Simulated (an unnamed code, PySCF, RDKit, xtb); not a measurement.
# Which structure has the formula BNH2IF?, part 2 of 2

Given the formula BNH2IF and nothing else, which arrangement of the atoms is the most stable in the gas at 298.15 K, and what are its properties?

xtb, the unnamed code and PySCF; isolated molecules.

## Step 13: Electronic excitations (TD-B3LYP/def2-SVPD)

An in-house driver calls PySCF's response routines at TD-B3LYP/def2-SVPD; it has no typed input.

The program printed:

```text
coarse grid: 28576 points
cycle   1  E = -476.6447086648  dE = -2.946e+01  |g| = 3.115e+00  |ddm| = 1.230e+01
cycle   2  E = -472.4531914055  dE =  4.192e+00  |g| = 3.828e+00  |ddm| = 1.950e+01
cycle   3  E = -477.3452357666  dE = -4.892e+00  |g| = 1.779e+00  |ddm| = 1.729e+01
cycle   4  E = -478.3323416878  dE = -9.871e-01  |g| = 7.863e-01  |ddm| = 2.671e+00
cycle   5  E = -478.4248667767  dE = -9.253e-02  |g| = 3.572e-01  |ddm| = 1.180e+00
cycle   6  E = -478.4588618049  dE = -3.400e-02  |g| = 1.460e-01  |ddm| = 6.118e-01
cycle   7  E = -478.4646499330  dE = -5.788e-03  |g| = 2.098e-02  |ddm| = 2.422e-01
cycle   8  E = -478.4646898553  dE = -3.992e-05  |g| = 1.509e-02  |ddm| = 3.320e-02
cycle   9  E = -478.4647323933  dE = -4.254e-05  |g| = 2.344e-03  |ddm| = 1.642e-02
cycle  10  E = -478.4647337259  dE = -1.333e-06  |g| = 3.731e-04  |ddm| = 2.845e-03
final grid: 58592 points
cycle  11  E = -478.4646996078  dE = -3.935e-08  |g| = 3.031e-04  |ddm| = 2.568e-03
cycle  12  E = -478.4646996070  dE =  7.874e-10  |g| = 3.231e-04  |ddm| = 1.001e-03
cycle  13  E = -478.4646996344  dE = -2.738e-08  |g| = 6.919e-05  |ddm| = 4.293e-04
cycle  14  E = -478.4646996355  dE = -1.081e-09  |g| = 8.107e-06  |ddm| = 7.711e-05
cycle  15  E = -478.4646996355  dE = -1.137e-11  |g| = 2.693e-06  |ddm| = 9.288e-06
converged SCF energy = -478.4646996355

Static polarisability (au): isotropic 58.826, principal 48.130 55.158 73.189

Singlet excitations
state   eV       nm        f      main configurations
  1   6.0770    204.0   0.01566   H-1->L 0.90, H-1->L+2 0.09
  2   6.0802    203.9   0.02746   H->L 0.90, H->L+2 0.09
  3   6.2195    199.3   0.00015   H->L+1 1.00
  4   6.4935    190.9   0.00614   H-1->L+2 0.88, H-1->L 0.09
  5   6.5184    190.2   0.03928   H->L+2 0.64, H-1->L+1 0.28
  6   6.5905    188.1   0.09594   H-1->L+1 0.65, H->L+2 0.24
  7   7.3722    168.2   0.06805   H->L+3 0.95
  8   7.3831    167.9   0.09854   H-1->L+3 0.94

Triplet excitations (Tamm-Dancoff, eV): 5.6857 5.7341 5.9161
```

The roots found:

| excited state | energy (eV) | strength |
| --- | --- | --- |
| 1 | 6.077 | 0.0157 |
| 2 | 6.080 | 0.0275 |
| 3 | 6.220 | 0.0001 |
| 4 | 6.494 | 0.0061 |
| 5 | 6.518 | 0.0393 |
| 6 | 6.590 | 0.0959 |
| 7 | 7.372 | 0.0680 |
| 8 | 7.383 | 0.0985 |

## Step 14: The cation at the same geometry (PBE0/def2-TZVPD)

input.yaml reads:

```yaml
crystal:
  periodic: [false, false, false]
  atoms:
    - {symbol: B, position_ang: [0.330166, -0.597765, -0.411514]}
    - {symbol: F, position_ang: [1.490028, -0.811088, -1.023278]}
    - {symbol: I, position_ang: [-1.050996, 0.829449, -1.289724]}
    - {symbol: "N", position_ang: [-0.000206, -1.265480, 0.760388]}
    - {symbol: H, position_ang: [-0.873549, -1.126788, 1.251073]}
    - {symbol: H, position_ang: [0.631954, -1.935847, 1.185843]}
basis:
  gaussian: {orbitals: def2-TZVPD}
total_charge: 1
magnetization: {spin_polarized: true, initial_magnetization: 1}
hamiltonian: {xc: pbe0}
```

On the command line:

```console
$ dft run input.yaml --threads 1 --pin off --max-ram 2610MiB --events-out events.jsonl --progress --plain --runs-dir runs
```

The program printed:

```text
Warning: RAYON_NUM_THREADS=1 ignored (pool sized by the plan → 1); use --threads N
[... 2 set-up lines as earlier in the session ...]
  parameter a = 0.25
  parameter kappa = 0.804
  parameter beta = 0.06672455060314922
  exchange = (1 - a)*pbe_x(kappa = kappa, mu = beta*pi^2/3) + a*exact_x
  correlation = pbe_c(beta = beta)
1102 factors; their error is unknown
mean field evaluation 1: about -12989.1635 eV, gradient 7.0e1 eV
mean field evaluation 2: about -12901.8014 eV, gradient 1.4e2 eV
mean field evaluation 4: about -13007.3271 eV, gradient 8.9e0 eV
mean field evaluation 8: about -13007.5882 eV, gradient 1.3e-1 eV
mean field evaluation 16: about -13007.8371 eV, gradient 3.8e-3 eV
mean field evaluation 32: about -13007.9546 eV, gradient 2.0e-1 eV
mean field -13007.95501390 eV, -478.0335296523 hartree, gradient 5.2e-6 eV, S^2 0.761393; 2 other end points of the search recorded, 0 dependent functions left out
reference -13007.95504513 eV, -478.0335307999 hartree; 24, 23 occupied and 167, 168 virtual orbitals, 1102 factors
Total energy: -13007.95504513 eV, -478.0335307999 hartree
```

It took 1.9 min on 1 thread of Intel Xeon at 2.50GHz (Skylake/Cascade Lake), shared host; peak memory 0.67 GiB.

Difference from the parent: 9.82 eV.

## Step 15: The anion at the same geometry (PBE0/def2-TZVPD)

input.yaml: that of step 14 with these lines changed.

```diff
@@ -11,4 +11,5 @@
   gaussian: {orbitals: def2-TZVPD}
-total_charge: 1
+total_charge: -1
 magnetization: {spin_polarized: true, initial_magnetization: 1}
 hamiltonian: {xc: pbe0}
+scf: {lower_state_search: off}
```

On the command line:

```console
$ dft run input.yaml --threads 1 --pin off --max-ram 2610MiB --events-out events.jsonl --progress --plain --runs-dir runs
```

The program printed (excerpt; [...] marks lines left out):

```text
Warning: RAYON_NUM_THREADS=1 ignored (pool sized by the plan → 1); use --threads N
[... 2 set-up lines as earlier in the session ...]
[...]
1102 factors; their error is unknown
[...]
a density is far from that of the atoms, so the factors are made again for it
1460 factors; integrals over basis functions are off by at most 1.1e-3 eV
mean field -13017.24111087 eV, -478.3747874216 hartree, gradient 3.8e-6 eV, S^2 0.750191; 0 other end points of the search recorded, 0 dependent functions left out
reference -13017.24114381 eV, -478.3747886320 hartree; 25, 24 occupied and 166, 167 virtual orbitals, 1460 factors
Total energy: -13017.24114381 eV, -478.3747886320 hartree
Checks for a lower state left out: stability, starts, cluster_reference, orbital_swaps, neighbouring_geometries, increment
```

Wall time 43 s (1 thread of Intel Xeon at 2.50GHz (Skylake/Cascade Lake), shared host); peak memory 0.49 GiB.

Parent less the species with the added electron: -0.54 eV. The extra electron isn't bound at this geometry, so the number measures the basis, not the molecule.

## Step 16: The triplet at the same geometry (PBE0/def2-TZVPD)

input.yaml reads:

```yaml
crystal:
  periodic: [false, false, false]
  atoms:
    - {symbol: B, position_ang: [0.330166, -0.597765, -0.411514]}
    - {symbol: F, position_ang: [1.490028, -0.811088, -1.023278]}
    - {symbol: I, position_ang: [-1.050996, 0.829449, -1.289724]}
    - {symbol: N, position_ang: [-0.000206, -1.265480, 0.760388]}
    - {symbol: H, position_ang: [-0.873549, -1.126788, 1.251073]}
    - {symbol: H, position_ang: [0.631954, -1.935847, 1.185843]}
basis:
  gaussian: {orbitals: def2-TZVPD}
magnetization: {spin_polarized: true, initial_magnetization: 2}
hamiltonian: {xc: {name: PBE0}}
```

On the command line:

```console
$ dft run input.yaml --threads 1 --pin off --max-ram 2610MiB --events-out events.jsonl --progress --plain --runs-dir runs
```

The program printed (excerpt; [...] marks lines left out):

```text
Warning: RAYON_NUM_THREADS=1 ignored (pool sized by the plan → 1); use --threads N
[... 7 set-up lines as earlier in the session ...]
1102 factors; their error is unknown
mean field evaluation 1: about -13000.0852 eV, gradient 5.1e1 eV
mean field evaluation 2: about -12952.7383 eV, gradient 1.0e2 eV
mean field evaluation 4: about -13006.6628 eV, gradient 2.7e1 eV
mean field evaluation 8: about -13011.0042 eV, gradient 9.1e-1 eV
mean field evaluation 16: about -13011.3974 eV, gradient 2.4e0 eV
mean field evaluation 32: about -13011.8757 eV, gradient 6.1e-3 eV
mean field evaluation 64: about -13011.9086 eV, gradient 7.9e-2 eV
mean field -13011.90923185 eV, -478.1788444817 hartree, gradient 4.2e-6 eV, S^2 2.005973; 7 other end points of the search recorded, 0 dependent functions left out
reference -13011.90927478 eV, -478.1788460591 hartree; 25, 23 occupied and 166, 168 virtual orbitals, 1102 factors
Total energy: -13011.90927478 eV, -478.1788460591 hartree
```

Run time: 4.9 min. Hardware: 1 thread of Intel Xeon at 2.50GHz (Skylake/Cascade Lake), shared host; peak memory 0.72 GiB.

It lies 5.87 eV above the singlet.

## Step 17: Stability of the closed-shell solution (PBE0/def2-SVP)

calc.py reads:

```python
from pyscf import gto, dft

mol = gto.Mole()
mol.atom = [
    ('B', (0.330166, -0.597765, -0.411514)),
    ('F', (1.490028, -0.811088, -1.023278)),
    ('I', (-1.050996, 0.829449, -1.289724)),
    ('N', (-0.000206, -1.265480, 0.760388)),
    ('H', (-0.873549, -1.126788, 1.251073)),
    ('H', (0.631954, -1.935847, 1.185843)),
]
mol.basis = 'def2-svp'
mol.ecp = {'I': 'def2-svp'}
mol.max_memory = 1860
mol.verbose = 3
mol.spin = 0
mol.build()

mf = dft.RKS(mol, xc='pbe0')
mf = mf.density_fit(auxbasis='def2-universal-jkfit')
mf.grids.level = 3
mf.max_cycle = 100
mf.kernel()
if not mf.converged:
    mf = mf.newton().run(mf.mo_coeff, mf.mo_occ)

energy = mf.e_tot
print('Final energy', energy)
mo_i, mo_e, stable_i, stable_e = mf.stability(internal=True, external=True, return_status=True)
print('stable: internal', stable_i, 'external', stable_e)
```

On the command line:

```console
$ OMP_NUM_THREADS=1 python calc.py
```

The program printed:

```text
converged SCF energy = -478.171586526281
Final energy -478.1715865262808
<class 'pyscf.df.df_jk.DFRKS'> wavefunction is stable in the internal stability analysis
<class 'pyscf.df.df_jk.DFRKS'> wavefunction is stable in the real -> complex stability analysis
<class 'pyscf.df.df_jk.DFRKS'> wavefunction is stable in the RHF/RKS -> UHF/UKS stability analysis
stable: internal True external True
```

## Step 18: Summary of results

This closing draws on all 2 parts.

| quantity | value |
| --- | --- |
| lowest structure found | NB(F)I, singlet, Cs |
| funnel | 2 starts, 1 minima at GFN2-xTB, 2 screening runs, 2 relaxed, 1 ranked |
| harmonic wavenumbers, lowest and highest (B3LYP-D3(BJ)/def2-SVP) | 253 and 3707 cm⁻¹ |
| rotational constants, same geometry | 0.3243, 0.0677, 0.05601 cm⁻¹ |
| dipole moment (PBE0/def2-TZVPD) | 2.86 D |
| HOMO energy (PBE0/def2-TZVPD) | -7.60 eV |
| LUMO energy (PBE0/def2-TZVPD) | -0.28 eV |
| HOMO–LUMO gap (PBE0/def2-TZVPD) | 7.32 eV |
| lowest excitation (TD-B3LYP/def2-SVPD) | 6.08 eV (f = 0.016) |
| lowest triplet excitation, same level, Tamm-Dancoff | 5.69 eV |
| vertical ionisation energy | 9.82 eV |
| vertical electron affinity | -0.54 eV (unbound: the value depends on the basis) |
| vertical triplet less singlet | +5.87 eV |

In words: The search ends on `NB(F)I`. Spin-orbit coupling, which matters for elements this heavy, is left out. Lowest found is not proven lowest: the search is finite, and each finalist counts with one conformer. Patterns outside the rules of the enumeration were met only by chance.
